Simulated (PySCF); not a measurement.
# Me2Se: NMR shifts at several levels of theory, part 2 of 2

PySCF 2.14.0. Atoms count from 0. The steps go on from the part before.

## 11. NMR shieldings: PBE0/3-21G

The job: settings as JSON, then the geometry in Å.

```
{"job": {"kind": "nmr", "xc": "PBE0", "basis": "3-21G", "pop": false}, "charge": 0, "multiplicity": 1}
C      1.373310     0.400594     0.346614
Se     0.087918     0.594959    -1.109922
C     -1.369880    -0.393777    -0.268068
H      1.571869    -0.655923     0.510757
H      2.286487     0.908174     0.049616
H      0.967047     0.857036     1.246283
H     -1.046185    -1.414353    -0.076726
H     -2.209880    -0.391070    -0.956725
H     -1.647125     0.100353     0.660232
```

Level: GIAO PBE0/3-21G NMR shielding, non-relativistic, gas phase.

Output:

```text
coarse grid: 32528 points
cycle   1  E = -2469.1693622372  dE = -2.341e+00  |g| = 2.320e-01  |ddm| = 2.726e+00
cycle   2  E = -2469.1789619587  dE = -9.600e-03  |g| = 1.578e-01  |ddm| = 6.454e-01
cycle   3  E = -2469.1864800909  dE = -7.518e-03  |g| = 1.469e-02  |ddm| = 2.319e-01
cycle   4  E = -2469.1865120551  dE = -3.196e-05  |g| = 9.583e-03  |ddm| = 2.914e-02
cycle   5  E = -2469.1865400842  dE = -2.803e-05  |g| = 3.586e-04  |ddm| = 1.263e-02
cycle   6  E = -2469.1865401262  dE = -4.206e-08  |g| = 3.908e-05  |ddm| = 6.827e-04
final grid: 67728 points
cycle   7  E = -2469.1865423173  dE = -1.035e-08  |g| = 4.830e-05  |ddm| = 4.169e-04
cycle   8  E = -2469.1865423172  dE =  7.913e-11  |g| = 5.314e-05  |ddm| = 9.683e-05
cycle   9  E = -2469.1865423180  dE = -7.312e-10  |g| = 4.038e-06  |ddm| = 5.277e-05
converged SCF energy = -2469.1865423180

GIAO shielding tensors (ppm)
atom      isotropic    diamagn.    paramagn.     s11        s22        s33       span
  0 C      197.066     253.716     -56.649    182.054    198.103    211.042     28.989
  1 Se    2045.423    2976.782    -931.358   1839.660   1880.505   2416.106    576.446
  2 C      197.066     253.729     -56.663    182.041    198.162    210.995     28.954
  3 H       31.605      30.796       0.809     25.950     29.270     39.596     13.646
  4 H       32.025      31.034       0.992     26.469     28.394     41.213     14.744
  5 H       31.606      30.800       0.807     25.949     29.272     39.598     13.648
  6 H       31.596      30.794       0.801     25.934     29.264     39.590     13.656
  7 H       32.023      31.031       0.993     26.468     28.394     41.207     14.739
  8 H       31.603      30.812       0.791     25.940     29.278     39.593     13.653
```

Wall time 1.7 s (1 thread, shared host).

This run: δ C0 12.4, Se1 0, H3 1.53 ppm (means over like atoms).

## 12. Nuclear shieldings: PBE0/6-311G**

The job, as its differences from that of step 11:

```diff
@@ -1,2 +1,2 @@
-{"job": {"kind": "nmr", "xc": "PBE0", "basis": "3-21G", "pop": false}, "charge": 0, "multiplicity": 1}
+{"job": {"kind": "nmr", "xc": "PBE0", "basis": "6-311G**", "pop": false}, "charge": 0, "multiplicity": 1}
 C      1.373310     0.400594     0.346614
```

Method: GIAO PBE0/6-311G** NMR shielding, non-relativistic, gas phase.

Output:

```text
coarse grid: 32528 points
cycle   1  E = -2480.9311862614  dE = -2.846e+00  |g| = 1.683e+00  |ddm| = 2.246e+00
cycle   2  E = -2480.9345081019  dE = -3.322e-03  |g| = 7.093e-01  |ddm| = 4.772e-01
cycle   3  E = -2480.9542588529  dE = -1.975e-02  |g| = 3.681e-01  |ddm| = 4.007e-01
cycle   4  E = -2480.9690853132  dE = -1.483e-02  |g| = 5.354e-02  |ddm| = 2.318e-01
cycle   5  E = -2480.9699319676  dE = -8.467e-04  |g| = 4.152e-03  |ddm| = 5.280e-02
cycle   6  E = -2480.9699347500  dE = -2.782e-06  |g| = 1.555e-03  |ddm| = 4.652e-03
final grid: 67728 points
cycle   7  E = -2480.9699447601  dE = -9.091e-08  |g| = 1.785e-03  |ddm| = 3.354e-03
cycle   8  E = -2480.9699447617  dE = -1.563e-09  |g| = 2.086e-03  |ddm| = 3.076e-03
cycle   9  E = -2480.9699452476  dE = -4.859e-07  |g| = 1.104e-04  |ddm| = 1.369e-03
cycle  10  E = -2480.9699452511  dE = -3.483e-09  |g| = 1.106e-05  |ddm| = 1.278e-04
cycle  11  E = -2480.9699452512  dE = -2.910e-11  |g| = 1.583e-06  |ddm| = 1.088e-05
converged SCF energy = -2480.9699452512

GIAO shielding tensors (ppm)
atom      isotropic    diamagn.    paramagn.     s11        s22        s33       span
  0 C      173.133     247.558     -74.425    155.271    172.526    191.602     36.331
  1 Se    1760.240    2996.578   -1236.338   1531.399   1531.836   2217.486    686.087
  2 C      173.130     247.582     -74.453    155.259    172.596    191.533     36.274
  3 H       30.031      30.154      -0.123     24.295     27.721     38.077     13.783
  4 H       30.389      29.282       1.107     25.013     27.037     39.116     14.103
  5 H       30.030      30.129      -0.098     24.295     27.718     38.078     13.784
  6 H       30.020      30.155      -0.135     24.277     27.713     38.070     13.793
  7 H       30.386      29.295       1.091     25.011     27.037     39.110     14.099
  8 H       30.027      30.145      -0.118     24.287     27.722     38.072     13.785
```

Wall time 5 s (1 thread, shared host).

Key values: δ C0 17.3, Se1 0, H3 1.93 ppm (means over like atoms).

## 13. Shielding tensors: PBE0/def2-SVPD

The job, as its differences from that of step 12:

```diff
@@ -1,2 +1,2 @@
-{"job": {"kind": "nmr", "xc": "PBE0", "basis": "6-311G**", "pop": false}, "charge": 0, "multiplicity": 1}
+{"job": {"kind": "nmr", "xc": "PBE0", "basis": "def2-SVPD", "pop": false}, "charge": 0, "multiplicity": 1}
 C      1.373310     0.400594     0.346614
```

Method: GIAO PBE0/def2-SVPD NMR shielding, non-relativistic, gas phase.

Output:

```text
coarse grid: 32528 points
cycle   1  E = -2480.6252171808  dE = -9.063e-01  |g| = 2.389e-01  |ddm| = 3.268e+00
cycle   2  E = -2480.6278729773  dE = -2.656e-03  |g| = 2.198e-01  |ddm| = 5.724e-01
cycle   3  E = -2480.6393581186  dE = -1.149e-02  |g| = 4.070e-02  |ddm| = 2.535e-01
cycle   4  E = -2480.6398486701  dE = -4.906e-04  |g| = 9.377e-03  |ddm| = 6.382e-02
cycle   5  E = -2480.6398759405  dE = -2.727e-05  |g| = 3.406e-03  |ddm| = 1.781e-02
cycle   6  E = -2480.6398776410  dE = -1.700e-06  |g| = 3.986e-04  |ddm| = 3.857e-03
final grid: 67728 points
cycle   7  E = -2480.6398578830  dE = -5.025e-08  |g| = 3.567e-04  |ddm| = 3.299e-03
cycle   8  E = -2480.6398578826  dE =  4.170e-10  |g| = 3.426e-04  |ddm| = 8.097e-04
cycle   9  E = -2480.6398579054  dE = -2.282e-08  |g| = 4.458e-05  |ddm| = 3.904e-04
cycle  10  E = -2480.6398579059  dE = -4.684e-10  |g| = 6.066e-06  |ddm| = 5.057e-05
converged SCF energy = -2480.6398579059

GIAO shielding tensors (ppm)
atom      isotropic    diamagn.    paramagn.     s11        s22        s33       span
  0 C      178.392     250.697     -72.304    162.217    179.048    193.912     31.695
  1 Se    1876.136    3003.685   -1127.549   1605.864   1684.698   2337.846    731.982
  2 C      178.390     250.767     -72.377    162.204    179.117    193.848     31.644
  3 H       29.777      30.890      -1.112     23.986     27.440     37.905     13.918
  4 H       30.178      28.418       1.760     24.846     26.889     38.800     13.954
  5 H       29.776      30.845      -1.068     23.986     27.437     37.906     13.920
  6 H       29.767      30.917      -1.150     23.969     27.433     37.898     13.929
  7 H       30.176      28.486       1.690     24.844     26.889     38.794     13.950
  8 H       29.773      30.866      -1.093     23.979     27.440     37.900     13.921
```

Run time: 5.5 s. Hardware: 1 thread, shared host.

Key values: δ C0 15.8, Se1 0, H3 1.97 ppm (means over like atoms).

## 14. Comparing the runs: NMR shifts

Isotropic shieldings (ppm), means over like atoms, with basis size and wall time:

```csv
run,C0,H3,Se1,functions,time
PBE0/6-31G,186.9,31.33,1973,57,2.6 s
PBE0/6-31G*,180.2,30.55,1912,72,2.9 s
PBE0/def2-SVP,180.7,30.10,1840,90,3.4 s
PBE0/def2-TZVP,172.2,30.04,1819,146,7 s
PBE0/cc-pVDZ,182.7,30.00,1881,85,3.4 s
PBE0/cc-pVTZ,173.1,29.83,1832,187,9.8 s
PBE0/aug-cc-pVDZ,179.4,29.84,1868,136,6.6 s
PBE0/pcSseg-0,180.2,31.84,1840,55,2 s
PBE0/pcSseg-2,169.3,29.71,1756,219,14 s
PBE0/3-21G,197.1,31.74,2045,52,1.7 s
PBE0/6-311G**,173.1,30.15,1760,116,5 s
PBE0/def2-SVPD,178.4,29.91,1876,129,5.5 s
```

## 15. What came out

The summary covers parts 1 to 2.

| quantity | value |
| --- | --- |
| 13C shifts against TMS (PBE0/6-31G, means over atoms taken as alike) | 14.8 ppm |
| 1H shifts against TMS (PBE0/6-31G, means over atoms taken as alike) | 1.74 ppm |
| shieldings of Se (PBE0/6-31G) | Se1 1972.6 ppm |
| range of the shielding of Se1 | 1756 to 2045 ppm |

**Reading.** Single values in the summary come from the first run of each kind that ended normally (PBE0/6-31G), which need not be the best level. At PBE0/6-31G: The widest tensor belongs to Se1: span 586 ppm, with a paramagnetic part of -1017 ppm. Across the 12 runs the shielding of Se1 moves most, between 1756 (PBE0/pcSseg-2) and 2045 ppm (PBE0/3-21G). Spin-orbit coupling is left out, which matters for shieldings and couplings at and beside the heavy atoms.
